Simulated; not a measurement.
# ClF2H3W: molecular dynamics, part 2 of 2

The plan is to follow the molecule's vibrations and see whether its bonds hold. The start is relaxed first. Runs: 100 steps of 0.25 fs under a Langevin thermostat at 1000 K; 100 steps of 1 fs under a Langevin thermostat at 1000 K; 40 steps of 4 fs at constant energy, with velocities drawn for 1000 K.

RKS B3LYP-D4/def2-SVP.

## 10. Snapshots as a file

Extended XYZ, with forces in eV/Å:

```xyz
7
time_fs=12.0 T=950 dE=-0.1057
W     0.250    0.284   -0.294    1.054   -2.492    1.163
H    -0.278   -0.244    1.208   -0.201   -0.032   -0.260
F     1.896   -0.156    0.469    0.678    0.257   -0.081
F    -0.426    1.818    0.440   -0.614    1.681    0.284
H    -1.282   -0.282   -0.271   -0.624   -0.315    0.362
H     0.157   -1.428    0.032   -0.286    0.928   -0.478
Cl   -0.129   -0.236   -2.451   -0.008   -0.027   -0.988
7
time_fs=25.0 T=597 dE=0.0915
W     0.240    0.309   -0.296   -0.075   -2.092    1.002
H    -0.610   -0.284    1.047    0.741    0.026    0.193
F     1.916   -0.186    0.467   -0.271    0.396   -0.463
F    -0.497    1.809    0.474   -0.486    1.388    0.177
H    -1.303   -0.347    0.071    0.091    0.423   -0.895
H     0.070   -1.322   -0.097   -0.059   -0.345   -0.055
Cl   -0.043   -0.242   -2.523    0.058    0.205    0.041
7
time_fs=38.0 T=317 dE=0.2471
W     0.228    0.312   -0.289   -0.875    0.528   -1.273
H    -0.206   -0.379    1.197   -0.615    0.180   -0.470
F     1.887   -0.211    0.435   -0.173    0.131   -0.237
F    -0.583    1.846    0.463    0.126   -0.115   -0.203
H    -1.452   -0.252   -0.666    1.106    0.475    1.310
H    -0.095   -1.227   -0.197   -0.027   -1.669    0.057
Cl    0.023   -0.236   -2.586    0.456    0.469    0.815
7
time_fs=50.0 T=798 dE=-0.0260
W     0.211    0.315   -0.287   -1.753    1.808   -1.832
H    -0.440   -0.444    0.991    0.085   -0.144    0.790
F     1.841   -0.162    0.417    1.056   -0.273    0.613
F    -0.658    1.869    0.440    0.786   -0.600   -0.443
H    -1.440   -0.051   -0.172    0.267   -0.701   -0.319
H     0.041   -1.310   -0.257   -0.526   -0.599   -0.026
Cl    0.080   -0.235   -2.608    0.085    0.508    1.216
7
time_fs=62.0 T=604 dE=0.0965
W     0.179    0.318   -0.286    0.878   -1.236   -1.134
H    -0.395   -0.354    1.091    0.374   -0.209    0.919
F     1.880   -0.094    0.386    0.386    0.255    0.107
F    -0.650    1.851    0.398   -0.152    0.241    0.063
H    -1.168   -0.451    0.125   -1.767    0.136   -0.567
H    -0.012   -1.392   -0.182    0.440    0.593   -0.100
Cl    0.133   -0.219   -2.572   -0.159    0.221    0.712
7
time_fs=75.0 T=451 dE=0.1875
W     0.142    0.317   -0.285    3.147   -2.022   -0.421
H    -0.021   -0.223    1.285   -1.044   -0.384    0.184
F     1.937   -0.056    0.327   -1.176    0.830   -0.661
F    -0.622    1.877    0.356   -0.601    0.591    0.395
H    -1.429   -0.404   -0.357    0.574    0.185    0.561
H     0.258   -1.408   -0.037   -0.664    0.907   -0.280
Cl    0.195   -0.161   -2.539   -0.235   -0.107    0.222
7
time_fs=88.0 T=870 dE=0.1331
W     0.123    0.314   -0.290   -1.841   -0.911    2.627
H    -0.634   -0.185    1.244    0.613    0.351   -0.926
F     1.900    0.076    0.225    0.102   -0.212    0.431
F    -0.626    1.938    0.363    0.244   -0.395   -0.427
H    -1.379   -0.558   -0.157    0.399    0.728   -0.575
H    -0.111   -1.347    0.145    0.946    0.714   -0.427
Cl    0.278   -0.123   -2.494   -0.464   -0.275   -0.703
7
time_fs=100.0 T=870 dE=-0.0899
W     0.092    0.304   -0.292   -1.115    1.643   -0.006
H    -0.975   -0.144    0.926    0.116   -0.075   -0.078
F     1.867    0.212    0.212    0.943   -0.284    0.478
F    -0.602    1.930    0.340   -0.061    0.259   -0.077
H    -1.358   -0.557   -0.626    0.532   -0.326    0.013
H     0.241   -1.217    0.219   -0.185   -1.234    0.598
Cl    0.363   -0.155   -2.477   -0.229    0.017   -0.927
```

On run 2: Against a set 1000 K the second half averages 667 K with a spread of 133 K. No bond forms or breaks.

## 11. Run 3

40 steps of 4 fs at constant energy, with velocities drawn for 1000 K, starting from the last frame of an earlier run, with new velocities.

The input, input.yaml:

```yaml
crystal:
  periodic: [false, false, false]
  atoms:
    - { symbol: W, position_ang: [0.09218, 0.303716, -0.291711] }
    - { symbol: H, position_ang: [-0.975148, -0.144367, 0.92645] }
    - { symbol: F, position_ang: [1.866993, 0.211777, 0.212006] }
    - { symbol: F, position_ang: [-0.602201, 1.930438, 0.339518] }
    - { symbol: H, position_ang: [-1.35765, -0.556909, -0.626083] }
    - { symbol: H, position_ang: [0.240568, -1.21699, 0.218866] }
    - { symbol: Cl, position_ang: [0.362752, -0.155269, -2.477217] }
basis:
  gaussian: { orbitals: def2-SVP }
hamiltonian:
  xc: b3lyp
  dispersion: d4
md:
  timestep: 4.0
  n_steps: 40
  ensemble: nve
  temperature: 1000.0
  initial_velocities: maxwell_boltzmann
  seed: 815832
```

Launch:

```sh
dft run input.yaml --threads 1 --pin off --max-ram 2048MiB --backend cpu --events-out ev --progress --plain --runs-dir out
```

Standard output, cut to the lines that bear on the results:

```text
Warning: RAYON_NUM_THREADS=1 ignored (pool sized by the plan → 1); use --threads N
[...]
Functional definition: B3LYP
[...]
965 factors; integrals over basis functions are off by at most 3.2e-4 eV
[...]
mean field -19825.63572968 eV, -728.5786747671 hartree, gradient 5.6e-5 eV, S^2 0.000000; 0 other end points of the search recorded, 0 dependent functions left out
[...]
reference -19825.63602203 eV, -728.5786855109 hartree; 26, 26 occupied and 67, 67 virtual orbitals, 965 factors
md step     0: t =     0.00 fs  T =  1000.0 K  F+E_penalty+E_count = -19825.89095265 eV  E_kin = 0.646300 eV  conserved = -19825.24465266 eV  (30 SCF iters)
[...]
md step    10: t =    40.00 fs  T =   581.1 K  F+E_penalty+E_count = -19825.60297650 eV  E_kin = 0.375579 eV  conserved = -19825.22739741 eV  (41 SCF iters, 85 dispersion substeps)
[...]
md step    40: t =   160.00 fs  T =   580.8 K  F+E_penalty+E_count = -19825.60711260 eV  E_kin = 0.375363 eV  conserved = -19825.23174974 eV  (32 SCF iters, 85 dispersion substeps)
Total energy: -19825.60740431 eV, -728.5776338290 hartree
Atom 0 at     0.169578     0.311251    -0.288468 Å, force     1.115901    -1.245289     3.507418 eV/Å
Atom 1 at    -1.377797    -0.297237    -0.148897 Å, force     0.148459    -0.083602    -0.273266 eV/Å
Atom 2 at     1.826714    -0.050607     0.595839 Å, force    -0.506255     0.551069    -0.488299 eV/Å
Atom 3 at    -0.807647     1.883838    -0.175530 Å, force    -0.276553     0.647428     0.382354 eV/Å
Atom 4 at     0.177639    -1.459616    -0.131163 Å, force    -0.553643     1.057849     0.074496 eV/Å
Atom 5 at    -0.458185    -0.024957     1.350574 Å, force     0.211926    -0.212295    -1.071897 eV/Å
Atom 6 at     0.080728    -0.032632    -2.439387 Å, force    -0.139835    -0.715160    -2.130807 eV/Å
Dipole moment:     0.095484     0.192377    -0.321087 e Å
```

It took 3.7 min on 1 thread of Arm Neoverse V2, shared host; peak memory 0.19 GiB.

## 12. What the atoms did

One step in 2; energies are changes from step 0:

```
time (fs)  T (K)  potential energy change (meV/atom)  total energy change (meV/atom)
      0.0   1000                                 0.0                            0.00
      8.0   1100                                -7.4                            1.85
     16.0   1012                                 3.2                            4.30
     24.0   1007                                 1.2                            1.84
     32.0    823                                18.4                            2.11
     40.0    581                                41.1                            2.47
     48.0    673                                33.6                            3.36
     56.0    918                                 9.6                            2.00
     64.0    764                                23.0                            1.18
     72.0    520                                46.8                            2.43
     80.0    610                                37.1                            1.05
     88.0    639                                35.5                            2.18
     96.0    564                                45.0                            4.73
    104.0    628                                37.0                            2.62
    112.0    617                                39.0                            3.63
    120.0    412                                56.8                            2.50
    128.0    418                                49.8                           -3.86
    136.0    604                                31.5                           -5.11
    144.0    715                                28.3                            1.94
    152.0    822                                20.1                            3.65
    160.0    581                                40.5                            1.84
```

time (fs), T (K) and a bar:
```
      0.0       1000 ##########################
      8.0       1100 ##############################
     12.0       1060 ############################
     20.0       1013 ###########################
     28.0        996 ##########################
     36.0        680 ##############
     40.0        581 ##########
     48.0        673 ##############
     56.0        918 #######################
     64.0        764 #################
     68.0        626 ############
     76.0        494 #######
     84.0        684 ##############
     92.0        592 ###########
     96.0        564 ##########
    104.0        628 ############
    112.0        617 ############
    120.0        412 ####
    124.0        314 
    132.0        517 ########
    140.0        592 ###########
    148.0        810 ###################
    152.0        822 ###################
    160.0        581 ##########
```

## 13. Positions and forces

Extended XYZ, with forces in eV/Å:

```xyz
7
time_fs=20.0 T=1013 dE=-0.0006
W     0.103    0.303   -0.296    1.793   -2.672    1.014
H    -1.269   -0.236    0.481   -0.245    0.213   -0.114
F     1.857    0.250    0.448   -0.573    0.431   -0.722
F    -0.552    1.948    0.361   -0.382   -0.239   -0.382
H    -0.304   -1.337   -0.643   -0.489    0.707    0.295
H     0.169   -1.001    0.835   -0.140    0.885   -0.598
Cl    0.268   -0.163   -2.599    0.035    0.675    0.506
7
time_fs=40.0 T=581 dE=0.2880
W     0.134    0.280   -0.294   -1.228    2.513   -0.994
H    -1.589    0.112   -0.134    0.737   -0.422   -0.048
F     1.785    0.341    0.594   -0.036   -0.566    0.348
F    -0.546    1.933    0.314    0.487   -0.018   -0.586
H    -0.493   -1.200   -0.161   -0.112   -1.205   -0.225
H    -0.489   -0.219    1.177    0.321   -0.307    0.022
Cl    0.172   -0.118   -2.665   -0.169    0.005    1.483
7
time_fs=60.0 T=851 dE=0.1161
W     0.156    0.276   -0.312    2.233   -0.842   -0.244
H    -1.320   -0.403   -0.404   -0.974   -0.266    0.225
F     1.692    0.338    0.782    0.041   -0.459   -0.309
F    -0.513    1.918    0.174   -1.074    0.650    0.355
H     0.146   -1.500   -0.190   -0.147    0.972    0.203
H    -0.455   -0.314    1.153   -0.155    0.040   -0.429
Cl    0.064   -0.064   -2.587    0.075   -0.097    0.200
7
time_fs=80.0 T=610 dE=0.2595
W     0.194    0.271   -0.332   -1.389    1.196    3.323
H    -1.218   -0.661   -0.570    0.468    0.539    0.200
F     1.628    0.261    0.918    0.201    0.033   -0.801
F    -0.629    1.976    0.078    0.258   -1.549   -0.176
H     0.285   -1.330    0.100   -0.272   -0.467    0.091
H    -0.687   -0.278    1.040    0.329    0.498   -0.570
Cl   -0.036   -0.026   -2.507    0.405   -0.251   -2.067
7
time_fs=100.0 T=646 dE=0.2185
W     0.218    0.287   -0.304   -1.293   -0.857   -0.176
H    -1.328   -0.227   -0.475   -0.331   -0.540   -0.215
F     1.621    0.170    0.938    0.627   -0.155    0.131
F    -0.713    1.848   -0.053   -0.019    1.579   -0.028
H    -0.131   -1.259    0.345    0.451    0.223   -0.636
H    -0.793   -0.016    0.934    0.052   -0.073    0.666
Cl   -0.096   -0.016   -2.601    0.513   -0.176    0.258
7
time_fs=120.0 T=412 dE=0.3973
W     0.214    0.297   -0.272   -0.610   -1.323   -0.249
H    -1.264   -0.463   -0.225    0.016    0.527   -0.340
F     1.705    0.068    0.921   -0.392    0.300   -1.013
F    -0.788    1.904   -0.188    0.207   -0.793    0.351
H     0.132   -1.452   -0.397   -0.050    0.859    0.432
H    -0.467   -0.297    1.215    0.287    0.283   -0.880
Cl   -0.097   -0.023   -2.680    0.542    0.147    1.699
7
time_fs=140.0 T=592 dE=0.2811
W     0.204    0.304   -0.265   -0.726    1.935   -3.218
H    -1.398   -0.102   -0.494   -0.088   -0.660    0.682
F     1.748    0.006    0.757    0.388   -0.137    0.295
F    -0.833    1.885   -0.238    0.559    0.132    0.584
H    -0.139   -1.285   -0.174    0.037   -0.896   -0.361
H    -0.393   -0.516    0.977   -0.794   -0.247    1.114
Cl   -0.036   -0.022   -2.595    0.623   -0.128    0.903
7
time_fs=160.0 T=581 dE=0.2838
W     0.170    0.311   -0.288    1.116   -1.245    3.507
H    -1.378   -0.297   -0.149    0.148   -0.084   -0.273
F     1.827   -0.051    0.596   -0.506    0.551   -0.488
F    -0.808    1.884   -0.175   -0.277    0.647    0.382
H     0.178   -1.460   -0.131   -0.554    1.058    0.074
H    -0.458   -0.025    1.351    0.212   -0.212   -1.072
Cl    0.081   -0.033   -2.439   -0.140   -0.715   -2.131
```

On run 3: The temperature starts at 1000 K and averages 609 K in the second half, where it ranges from 314 to 822 K. The total energy strays from its start by at most 6.25 meV/atom, 9.4 % of the mean kinetic energy, which is poor: the step of 4 fs is too long for the fastest motion. The bonds all hold.

## 14. What came out

This closing draws on all 2 parts.

```
                                 quantity                                    value
                  relaxation of the start                  7 moves, 2.589 eV lower
                            run 1: length                     100 steps of 0.25 fs
  run 1: temperature, first and last step                            857 and 545 K
          run 1: temperature, second half            mean 579 K, from 468 to 691 K
     run 1: potential energy, second half  +49 meV/atom from this run's first step
            run 1: bonds formed or broken                                        0
                            run 2: length                        100 steps of 1 fs
  run 2: temperature, first and last step                            857 and 870 K
          run 2: temperature, second half            mean 667 K, from 385 to 927 K
     run 2: potential energy, second half  +10 meV/atom from this run's first step
            run 2: bonds formed or broken                                        0
                            run 3: length                         40 steps of 4 fs
  run 3: temperature, first and last step                           1000 and 581 K
          run 3: temperature, second half            mean 609 K, from 314 to 822 K
     run 3: potential energy, second half  +37 meV/atom from this run's first step
run 3: largest change of the total energy                            6.25 meV/atom
            run 3: bonds formed or broken                                        0
```

In words: Mean temperatures of the second halves: 579 K, 667 K, 609 K. No bond formed or broke in any run. 160 fs on 7 atoms is far too short and small for converged averages. The nuclei move classically, without zero-point motion, which matters most for hydrogen.
